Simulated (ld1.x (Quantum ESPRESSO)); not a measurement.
# Pseudopotential generation for Fe: TM, PBEsol

Do these settings give a usable potential? It is generated, then checked for transferability, scattering, ghosts and hardness.

Method: ld1.x (Quantum ESPRESSO) 7.5, PBEsol, scalar-relativistic.

## (1) The atom and the settings

Typed settings, in words:

| Quantity | Value |
| --- | --- |
| element | iron (Fe, Z = 26) |
| type | norm-conserving Troullier–Martins (Kleinman–Bylander form) |
| frozen core | [Ar] |
| valence charge | 8 |
| reference configuration | 3d6 4s2 4p0 |
| partial waves | 4p (bound, empty): rc 3.60 bohr; 3d (bound): rc 1.20 bohr; 4s (bound): rc 2.05 bohr |
| local potential | the s channel |
| core correction | a·sin(br)/r model core inside 0.65 bohr |

The nodes and maxima of the atom's own shells, from an earlier all-electron run, set the scale for the radii.

All-electron outer shells of the reference configuration (PBEsol, scalar-relativistic, ld1.x):

```tsv
shell	level (eV)	outermost node (bohr)	outermost maximum (bohr)
3s	-93.77	0.33	0.70
3p	-59.92	0.30	0.72
3d	-7.53	–	0.71
4s	-5.31	1.00	2.41
4p	-1.30	1.10	3.29
```

## (2) Generation

Contents of Fe.in:

```
 &input
   title='Fe', zed=26., rel=1, dft='PBESOL', iswitch=3,
   config='[Ar] 3d6 4s2 4p0',
   nld=3, rlderiv=3.90, eminld=-3.0, emaxld=5.0, deld=0.02
 /
 &inputp
   pseudotype=2, tm=.true., lloc=0,
   nlcc=.true., rcore=0.65,
   file_pseudopw='Fe.UPF', file_wfcaegen='ae.wfc', file_wfcncgen='nc.wfc', file_beta='beta', file_chi='chi'
 /
3
4P  2  1   0.00   0.00  3.60  3.60  0.0
3D  3  2   6.00   0.00  1.20  1.20  0.0
4S  1  0   2.00   0.00  2.05  2.05  0.0
 &test
   configts(1)='3d6 4s2 4p0'
 /
```

Command:

```sh
ld1.x < Fe.in > Fe.out
```

Output in Fe.out (without the banner and most projector matrices):

```text
     Program LD1 v.7.5
     --------------------------- All-electron run ----------------------------

     Fe
     scalar relativistic calculation

     atomic number is 26.00
     dft =PBESOL   lsd =0 sic =0 latt =0  beta=0.20 tr2=1.0E-14
     Exchange-correlation= PBESOL
                           (   1   4  10   8   0   0   0)
     mesh =1191 r(mesh) = 101.18024 a.u. xmin = -7.00 dx = 0.01250
     1 Ry =  13.60569312 eV, c = 137.03599908

     n l     nl                  e(Ry)          e(Ha)          e(eV)
     1 0     1S 1( 2.00)      -513.8799      -256.9400     -6991.6928
     2 0     2S 1( 2.00)       -60.1837       -30.0918      -818.8409
     2 1     2P 1( 6.00)       -51.3016       -25.6508      -697.9943
     3 0     3S 1( 2.00)        -6.8917        -3.4458       -93.7661
     3 1     3P 1( 6.00)        -4.4043        -2.2022       -59.9241
     3 2     3D 1( 6.00)        -0.5534        -0.2767        -7.5291
     4 0     4S 1( 2.00)        -0.3903        -0.1952        -5.3104
     4 1     4P 1( 0.00)        -0.0955        -0.0477        -1.2992

     final scf error:  3.2E-15 reached in  33 iterations

     Etot =   -2542.526533 Ry,   -1271.263267 Ha,  -34592.835771 eV

     Ekin =    2572.635545 Ry,    1286.317773 Ha,   35002.489744 eV
     Encl =   -6082.404145 Ry,   -3041.202072 Ha,  -82755.324243 eV
     Eh   =    1075.906622 Ry,     537.953311 Ha,   14638.455326 eV
     Exc  =    -108.664556 Ry,     -54.332278 Ha,   -1478.456598 eV

     normalization and overlap integrals

     s(1S/1S) =  1.000000  <r> =   0.0585  <r2> =    0.0046  r(max) =   0.0385
     s(2S/2S) =  1.000000  <r> =   0.2672  <r2> =    0.0843  r(max) =   0.2213
     s(2P/2P) =  1.000000  <r> =   0.2357  <r2> =    0.0683  r(max) =   0.1790
     s(3S/3S) =  1.000000  <r> =   0.8113  <r2> =    0.7603  r(max) =   0.6990
     s(3P/3P) =  1.000000  <r> =   0.8582  <r2> =    0.8698  r(max) =   0.7167
     s(3D/3D) =  1.000000  <r> =   1.1413  <r2> =    1.7660  r(max) =   0.7078
     s(4S/4S) =  1.000000  <r> =   2.9755  <r2> =   10.3099  r(max) =   2.4095
     s(4P/4P) =  1.000000  <r> =   4.4149  <r2> =   23.5862  r(max) =   3.2933

     ------------------------ End of All-electron run ------------------------

     --------------------- Generating NC pseudopotential ---------------------

      Generating local pot.: lloc=0, matching radius rcloc =   2.0500

      Computing core charge for nlcc:

       r > 0.66 : true rho core
       r < 0.66 : rho core = a sin(br)/r    a=  18.46  b=   2.94

      Integrated core pseudo-charge :   9.11

      Wfc   4P  rcut= 3.640  Using Troullier-Martins method

      Wfc   3D  rcut= 1.212  Using Troullier-Martins method

     ------------------- End of pseudopotential generation -------------------

     [... the all-electron block is printed once more ...]


     Computing logarithmic derivative in   3.89882
     Computing logarithmic derivative in   3.89882
     Computing the partial wave expansion
       no projector for channel:   0
     R is outside the sphere for l=    1 j= 0.00
     R is outside the sphere for l=    2 j= 0.00

     ---------------------- Testing the pseudopotential ----------------------

     Fe
     scalar relativistic calculation

     atomic number is 26.00   valence charge is  8.00
     dft =PBESOL   lsd =0 sic =0 latt =0  beta=0.20 tr2=1.0E-14
     mesh =1191 r(mesh) = 101.18024 xmin = -7.00 dx = 0.01250

     n l     nl             e AE (Ry)        e PS (Ry)    De AE-PS (Ry)
     3 2     3D   1( 6.00)       -0.55338       -0.55339        0.00000
     1 0     4S   1( 2.00)       -0.39031       -0.39031        0.00000
     2 1     4P   1( 0.00)       -0.09549       -0.09549        0.00000

     eps = 5.8E-15  iter = 10

     Etot =   -2542.526533 Ry,   -1271.263267 Ha,  -34592.835771 eV
     Etotps =   -58.878092 Ry,     -29.439046 Ha,    -801.077252 eV

     Ekin =      73.902726 Ry,      36.951363 Ha,    1005.497805 eV
     Encl =     -59.466095 Ry,     -29.733047 Ha,    -809.077438 eV
     Ehrt =      39.744926 Ry,      19.872463 Ha,     540.757271 eV
     Ecxc =     -28.674415 Ry,     -14.337207 Ha,    -390.135287 eV
     (Ecc =     -16.145202 Ry,      -8.072601 Ha,    -219.666659 eV)
     Epseu=     -84.385234 Ry,     -42.192617 Ha,   -1148.119604 eV

     ---------------------- End of pseudopotential test ----------------------
```

Wall time 2.7 s (1 thread of Neoverse-N1, shared host). This counts the later configuration tests of the new file too.

Partial waves on a coarse radial grid (AE all-electron, PS pseudo):

```tsv
r (bohr)	3d AE	3d PS
0.180	0.2333	0.0903
0.360	0.6388	0.4950
0.540	0.8661	0.8971
0.720	0.9210	0.9851
0.900	0.8803	0.8982
1.080	0.8001	0.8006
1.260	0.7094	0.7094
1.440	0.6211	0.6211
1.620	0.5406	0.5406
1.800	0.4694	0.4694
1.980	0.4073	0.4073
2.160	0.3536	0.3536
2.340	0.3071	0.3071
2.520	0.2669	0.2669
2.700	0.2320	0.2320
2.880	0.2018	0.2018
3.060	0.1755	0.1755
3.240	0.1527	0.1527
3.420	0.1329	0.1329
3.600	0.1156	0.1156
3.780	0.1005	0.1005
3.960	0.0874	0.0874
4.140	0.0760	0.0760
4.320	0.0661	0.0661
4.500	0.0575	0.0575
4.680	0.0500	0.0500
```

## (3) Configuration tests

Contents of Fe.test.in:

```
 &input
   title='Fe', zed=26., rel=1, dft='PBESOL', iswitch=2,
   config='[Ar] 3d6 4s2 4p0'
 /
 &test
   file_pseudo='Fe.UPF', nconf=8,
   configts(1)='3d6 4s2 4p0',
   configts(2)='3d6 4s1 4p0',
   configts(3)='3d6 4s0 4p0',
   configts(4)='3d5 4s0 4p0',
   configts(5)='3d5 4s2 4p1',
   configts(6)='3d6 4s0 4p1',
   configts(7)='3d6 4s1.5 4p0',
   configts(8)='3d6 4s0 4p2'
 /
```

Command:

```sh
ld1.x < Fe.test.in > Fe.test.out
```

Fe.test.out, the pseudopotential blocks:

```text
     ---------------------- Testing the pseudopotential ----------------------

     Fe
     scalar relativistic calculation

     atomic number is 26.00   valence charge is  8.00
     dft =PBESOL   lsd =0 sic =0 latt =0  beta=0.20 tr2=1.0E-14
     mesh =1191 r(mesh) = 101.18024 xmin = -7.00 dx = 0.01250

     n l     nl             e AE (Ry)        e PS (Ry)    De AE-PS (Ry)
     3 2     3D   1( 6.00)       -0.55338       -0.55339        0.00000
     1 0     4S   1( 2.00)       -0.39031       -0.39031        0.00000
     2 1     4P   1( 0.00)       -0.09549       -0.09549        0.00000

     eps = 5.9E-15  iter = 10

     Etot =   -2542.526533 Ry,   -1271.263267 Ha,  -34592.835771 eV
     Etotps =   -58.878092 Ry,     -29.439046 Ha,    -801.077252 eV

     Ekin =      73.902726 Ry,      36.951363 Ha,    1005.497805 eV
     Encl =     -59.466095 Ry,     -29.733047 Ha,    -809.077438 eV
     Ehrt =      39.744926 Ry,      19.872463 Ha,     540.757271 eV
     Ecxc =     -28.674415 Ry,     -14.337207 Ha,    -390.135287 eV
     (Ecc =     -16.145202 Ry,      -8.072601 Ha,    -219.666659 eV)
     Epseu=     -84.385234 Ry,     -42.192617 Ha,   -1148.119604 eV

     ---------------------- End of pseudopotential test ----------------------

     ---------------------- Testing the pseudopotential ----------------------

     Fe
     scalar relativistic calculation

     atomic number is 26.00   valence charge is  8.00
     dft =PBESOL   lsd =0 sic =0 latt =0  beta=0.20 tr2=1.0E-14
     mesh =1191 r(mesh) = 101.18024 xmin = -7.00 dx = 0.01250

     n l     nl             e AE (Ry)        e PS (Ry)    De AE-PS (Ry)
     3 2     3D   1( 6.00)       -1.17477       -1.16953       -0.00524  !
     1 0     4S   1( 1.00)       -0.90596       -0.90746        0.00150
     2 1     4P   1( 0.00)       -0.53612       -0.53769        0.00157

     eps = 1.5E-15  iter = 12

     Etot =   -2541.883795 Ry,   -1270.941898 Ha,  -34584.090870 eV
     Etotps =   -58.234704 Ry,     -29.117352 Ha,    -792.323510 eV
     dEtot_ae =       0.642738 Ry
     dEtot_ps =       0.643388 Ry,   Delta E=      -0.000650 Ry

     Ekin =      74.663280 Ry,      37.331640 Ha,    1015.845669 eV
     Encl =     -54.187074 Ry,     -27.093537 Ha,    -737.252705 eV
     Ehrt =      35.149202 Ry,      17.574601 Ha,     478.229259 eV
     Ecxc =     -28.333805 Ry,     -14.166902 Ha,    -385.501049 eV
     (Ecc =     -16.145202 Ry,      -8.072601 Ha,    -219.666659 eV)
     Epseu=     -85.526307 Ry,     -42.763153 Ha,   -1163.644684 eV

     ---------------------- End of pseudopotential test ----------------------

     ---------------------- Testing the pseudopotential ----------------------

     Fe
     scalar relativistic calculation

     atomic number is 26.00   valence charge is  8.00
     dft =PBESOL   lsd =0 sic =0 latt =0  beta=0.20 tr2=1.0E-14
     mesh =1191 r(mesh) = 101.18024 xmin = -7.00 dx = 0.01250

     n l     nl             e AE (Ry)        e PS (Ry)    De AE-PS (Ry)
     3 2     3D   1( 6.00)       -1.88776       -1.87858       -0.00918  !
     1 0     4S   1( 0.00)       -1.46946       -1.47564        0.00617  !
     2 1     4P   1( 0.00)       -1.03466       -1.04204        0.00738  !

     eps = 2.1E-15  iter = 10

     Etot =   -2540.699320 Ry,   -1270.349660 Ha,  -34567.975261 eV
     Etotps =   -57.046670 Ry,     -28.523335 Ha,    -776.159484 eV
     dEtot_ae =       1.827214 Ry
     dEtot_ps =       1.831422 Ry,   Delta E=      -0.004208 Ry

     Ekin =      75.680636 Ry,      37.840318 Ha,    1029.687511 eV
     Encl =     -48.087206 Ry,     -24.043603 Ha,    -654.259769 eV
     Ehrt =      30.490913 Ry,      15.245456 Ha,     414.850005 eV
     Ecxc =     -27.991862 Ry,     -13.995931 Ha,    -380.848685 eV
     (Ecc =     -16.145202 Ry,      -8.072601 Ha,    -219.666659 eV)
     Epseu=     -87.139151 Ry,     -43.569575 Ha,   -1185.588546 eV

     ---------------------- End of pseudopotential test ----------------------

     ---------------------- Testing the pseudopotential ----------------------

     Fe
     scalar relativistic calculation

     atomic number is 26.00   valence charge is  8.00
     dft =PBESOL   lsd =0 sic =0 latt =0  beta=0.20 tr2=1.0E-14
     mesh =1191 r(mesh) = 101.18024 xmin = -7.00 dx = 0.01250

     n l     nl             e AE (Ry)        e PS (Ry)    De AE-PS (Ry)
     3 2     3D   1( 5.00)       -3.17346       -3.25334        0.07988  !
     1 0     4S   1( 0.00)       -2.27969       -2.29370        0.01401  !
     2 1     4P   1( 0.00)       -1.75335       -1.76485        0.01150  !

     eps = 5.4E-15  iter =  7

     Etot =   -2538.186606 Ry,   -1269.093303 Ha,  -34533.788044 eV
     Etotps =   -54.502807 Ry,     -27.251404 Ha,    -741.548470 eV
     dEtot_ae =       4.339928 Ry
     dEtot_ps =       4.375285 Ry,   Delta E=      -0.035357 Ry

     Ekin =      68.625907 Ry,      34.312953 Ha,     933.703025 eV
     Encl =     -40.289227 Ry,     -20.144614 Ha,    -548.162861 eV
     Ehrt =      22.752538 Ry,      11.376269 Ha,     309.564046 eV
     Ecxc =     -26.534373 Ry,     -13.267186 Ha,    -361.018532 eV
     (Ecc =     -16.145202 Ry,      -8.072601 Ha,    -219.666659 eV)
     Epseu=     -79.057652 Ry,     -39.528826 Ha,   -1075.634147 eV

     ---------------------- End of pseudopotential test ----------------------

     ---------------------- Testing the pseudopotential ----------------------

     Fe
     scalar relativistic calculation

     atomic number is 26.00   valence charge is  8.00
     dft =PBESOL   lsd =0 sic =0 latt =0  beta=0.20 tr2=1.0E-14
     mesh =1191 r(mesh) = 101.18024 xmin = -7.00 dx = 0.01250

     n l     nl             e AE (Ry)        e PS (Ry)    De AE-PS (Ry)
     3 2     3D   1( 5.00)       -1.03734       -1.11015        0.07281  !
     1 0     4S   1( 2.00)       -0.55110       -0.54876       -0.00234
     2 1     4P   1( 1.00)       -0.19264       -0.19056       -0.00209

     eps = 8.3E-15  iter = 24

     Etot =   -2541.881497 Ry,   -1270.940748 Ha,  -34584.059598 eV
     Etotps =   -58.199669 Ry,     -29.099834 Ha,    -791.846832 eV
     dEtot_ae =       0.645037 Ry
     dEtot_ps =       0.678423 Ry,   Delta E=      -0.033387 Ry

     Ekin =      67.718984 Ry,      33.859492 Ha,     921.363717 eV
     Encl =     -57.651586 Ry,     -28.825793 Ha,    -784.389783 eV
     Ehrt =      36.258346 Ry,      18.129173 Ha,     493.319932 eV
     Ecxc =     -27.795045 Ry,     -13.897523 Ha,    -378.170853 eV
     (Ecc =     -16.145202 Ry,      -8.072601 Ha,    -219.666659 eV)
     Epseu=     -76.730368 Ry,     -38.365184 Ha,   -1043.969844 eV

     ---------------------- End of pseudopotential test ----------------------

     ---------------------- Testing the pseudopotential ----------------------

     Fe
     scalar relativistic calculation

     atomic number is 26.00   valence charge is  8.00
     dft =PBESOL   lsd =0 sic =0 latt =0  beta=0.20 tr2=1.0E-14
     mesh =1191 r(mesh) = 101.18024 xmin = -7.00 dx = 0.01250

     n l     nl             e AE (Ry)        e PS (Ry)    De AE-PS (Ry)
     3 2     3D   1( 6.00)       -1.27821       -1.27109       -0.00712  !
     1 0     4S   1( 0.00)       -0.96948       -0.97049        0.00101
     2 1     4P   1( 1.00)       -0.59325       -0.59465        0.00140

     eps = 4.5E-16  iter =  9

     Etot =   -2541.510683 Ry,   -1270.755342 Ha,  -34579.014423 eV
     Etotps =   -57.861800 Ry,     -28.930900 Ha,    -787.249895 eV
     dEtot_ae =       1.015850 Ry
     dEtot_ps =       1.016292 Ry,   Delta E=      -0.000442 Ry

     Ekin =      75.338332 Ry,      37.669166 Ha,    1025.030231 eV
     Encl =     -53.257297 Ry,     -26.628649 Ha,    -724.602444 eV
     Ehrt =      34.450525 Ry,      17.225262 Ha,     468.723269 eV
     Ecxc =     -28.253272 Ry,     -14.126636 Ha,    -384.405352 eV
     (Ecc =     -16.145202 Ry,      -8.072601 Ha,    -219.666659 eV)
     Epseu=     -86.140088 Ry,     -43.070044 Ha,   -1171.995598 eV

     ---------------------- End of pseudopotential test ----------------------

     ---------------------- Testing the pseudopotential ----------------------

     Fe
     scalar relativistic calculation

     atomic number is 26.00   valence charge is  8.00
     dft =PBESOL   lsd =0 sic =0 latt =0  beta=0.20 tr2=1.0E-14
     mesh =1191 r(mesh) = 101.18024 xmin = -7.00 dx = 0.01250

     n l     nl             e AE (Ry)        e PS (Ry)    De AE-PS (Ry)
     3 2     3D   1( 6.00)       -0.85084       -0.84830       -0.00254
     1 0     4S   1( 1.50)       -0.64014       -0.64065        0.00051
     2 1     4P   1( 0.00)       -0.30531       -0.30576        0.00045

     eps = 2.9E-15  iter =  9

     Etot =   -2542.269730 Ry,   -1271.134865 Ha,  -34589.341787 eV
     Etotps =   -58.621153 Ry,     -29.310576 Ha,    -797.581414 eV
     dEtot_ae =       0.256803 Ry
     dEtot_ps =       0.256939 Ry,   Delta E=      -0.000136 Ry

     Ekin =      74.250383 Ry,      37.125191 Ha,    1010.227920 eV
     Encl =     -56.944578 Ry,     -28.472289 Ha,    -774.770449 eV
     Ehrt =      37.475442 Ry,      18.737721 Ha,     509.879359 eV
     Ecxc =     -28.507297 Ry,     -14.253649 Ha,    -387.861539 eV
     (Ecc =     -16.145202 Ry,      -8.072601 Ha,    -219.666659 eV)
     Epseu=     -84.895102 Ry,     -42.447551 Ha,   -1155.056705 eV

     ---------------------- End of pseudopotential test ----------------------

     ---------------------- Testing the pseudopotential ----------------------

     Fe
     scalar relativistic calculation

     atomic number is 26.00   valence charge is  8.00
     dft =PBESOL   lsd =0 sic =0 latt =0  beta=0.20 tr2=1.0E-14
     mesh =1191 r(mesh) = 101.18024 xmin = -7.00 dx = 0.01250

     n l     nl             e AE (Ry)        e PS (Ry)    De AE-PS (Ry)
     3 2     3D   1( 6.00)       -0.78319       -0.77855       -0.00464
     1 0     4S   1( 0.00)       -0.53062       -0.53041       -0.00021
     2 1     4P   1( 2.00)       -0.20327       -0.20338        0.00011

     eps = 8.5E-15  iter = 10

     Etot =   -2541.902569 Ry,   -1270.951284 Ha,  -34584.346299 eV
     Etotps =   -58.254302 Ry,     -29.127151 Ha,    -792.590150 eV
     dEtot_ae =       0.623965 Ry
     dEtot_ps =       0.623791 Ry,   Delta E=       0.000174 Ry

     Ekin =      75.216883 Ry,      37.608442 Ha,    1023.377829 eV
     Encl =     -57.350172 Ry,     -28.675086 Ha,    -780.288836 eV
     Ehrt =      38.079475 Ry,      19.039738 Ha,     518.097651 eV
     Ecxc =     -28.517489 Ry,     -14.258745 Ha,    -388.000206 eV
     (Ecc =     -16.145202 Ry,      -8.072601 Ha,    -219.666659 eV)
     Epseu=     -85.682999 Ry,     -42.841499 Ha,   -1165.776588 eV

     ---------------------- End of pseudopotential test ----------------------
```

Excitation and ionisation energies from 3d6 4s2 4p0, with the error of the potential. The frozen-core shift comes from a second all-electron run, not shown, with the core orbitals held at their reference shape; it is that run's ΔE less the relaxed one.

```csv
valence configuration,charge,ΔE all-electron (eV),error AE − PS (meV),frozen-core shift (meV)
3d6 4s1 4p0,+1,8.745,-8.8,+2.4
3d6 4s0 4p0,+2,24.861,-57,+11
3d5 4s0 4p0,+3,59.048,-481,+284
3d5 4s2 4p1,0,8.776,-454,+171
3d6 4s0 4p1,+1,13.821,-6.0,+4.8
3d6 4s1.5 4p0,+0.5,3.494,-1.9,+0.7
3d6 4s0 4p2,0,8.489,+2.4,+2.9
```

## (4) Logarithmic derivatives

Taken from the files of the generation run. The phase is arctan(r·u′/u) with u = r·R, unwrapped, with energies in Ry. A pole is an energy at which the radial function vanishes at the test radius. The pseudo phase is shifted by a multiple of π to meet the all-electron one at the reference energy. Levels narrower than the energy grid can be missing from the poles. 

| channel | radius (bohr) | reference (Ry) | poles AE | poles PS | window around the reference with phases within 0.05 rad (Ry) | largest difference near zero (rad) |
| --- | --- | --- | --- | --- | --- | --- |
| s | 3.90 | -0.39 | -0.06, 3.01 | -0.06, 2.80 | below 1.0 | 0.020 |
| p | 3.90 | -0.10 | 0.52, 3.67 | 0.51, 3.69 | below 1.6 | 0.004 |
| d | 3.90 | -0.55 | -0.54, 1.57, 4.84 | -0.54, 1.76 | below 0.3 | 0.202 |

Phases (rad) along the scan:

```tsv
E (Ry)	d AE	d PS	s AE	s PS
-3.00	1.425	1.425	1.412	1.412
-2.52	1.412	1.412	1.394	1.394
-2.04	1.395	1.395	1.368	1.368
-1.56	1.371	1.371	1.326	1.325
-1.08	1.331	1.331	1.229	1.229
-0.60	1.084	1.086	0.582	0.581
-0.12	-1.960	-1.954	-1.530	-1.531
0.36	-2.510	-2.438	-1.753	-1.756
0.84	-4.281	-4.177	-2.014	-2.034
1.32	-4.637	-4.592	-3.426	-3.608
1.80	-4.768	-4.721	-4.424	-4.464
2.28	-4.894	-4.809	-4.604	-4.628
2.76	-5.251	-4.925	-4.683	-4.707
3.24	-7.256	-5.266	-4.737	-4.769
3.72	-7.677	-7.103	-4.787	-4.848
4.20	-7.782	-7.623	-4.855	-5.055
4.68	-7.839	-7.744	-5.000	-6.981
```

## (5) Cutoff and ghost test in a Bessel basis

This step uses the generator's waves and projectors in a separate script. Basis: spherical Bessel functions vanishing at 20 bohr, q² up to the cutoff; potential fixed at the reference.

All-electron valence levels (Ry): 4p -0.0955, 3d -0.5534, 4s -0.3903. The lowest levels of each channel (Ry) by cutoff; the last column sums, over occupied levels, occupation times the distance from the level at 400 Ry. A positive value at high cutoff is not a bound level.

```tsv
cutoff (Ry)	p #1	d #1	s #1	f #1	Σ f·Δε (mRy)
8	-0.0955	0.0601	-0.3873	0.1117	3686.6
15	-0.0955	0.0601	-0.3884	0.1117	3684.4
25	-0.0955	0.0600	-0.3902	0.1117	3680.4
40	-0.0955	0.0595	-0.3903	0.1117	3677.1
55	-0.0955	0.0564	-0.3903	0.1117	3658.5
70	-0.0955	-0.1233	-0.3903	0.1117	2580.4
100	-0.0955	-0.4852	-0.3903	0.1117	409.0
140	-0.0955	-0.5518	-0.3903	0.1117	9.2
200	-0.0955	-0.5532	-0.3903	0.1117	1.1
230	-0.0955	-0.5533	-0.3903	0.1117	0.7
300	-0.0955	-0.5534	-0.3903	0.1117	0.1
400	-0.0955	-0.5534	-0.3903	0.1117	0.0
```

The sum stays within 10 mRy from 140 Ry and within 1 mRy from 230 Ry. The sum leaves out empty levels, which can need more. Ghost test: no level below the all-electron spectrum of its channel (p, d, s, f tested).

## (6) Results

```
                                                quantity                      value
               cutoffs for 10 and 1 mRy, occupied levels          140 Ry and 230 Ry
                                            bound ghosts                 none found
                            largest test error (AE − PS)  -481 meV, for 3d5 4s0 4p0
largest phase difference near zero energy, channels read                  0.202 rad
```

The worst unpolarised test, 3d5 4s0 4p0, is off by 481 meV on 59.0 eV; by total energies transferability rates as poor. That test lies far up in energy; among those under 40 eV, nearer to bonding, the largest error is 454 meV. By its cutoff, 140 Ry for the looser tolerance, it is very hard. The slowest occupied level is 3d: taken alone it needs 160 Ry to come within 1 mRy, against 18 Ry for 4s. The Bessel-basis test finds no level below the valence levels. Of the channels read, d scatters worst near zero energy, by up to 0.20 rad. These are tests on the free atom; a crystal test is still owed.
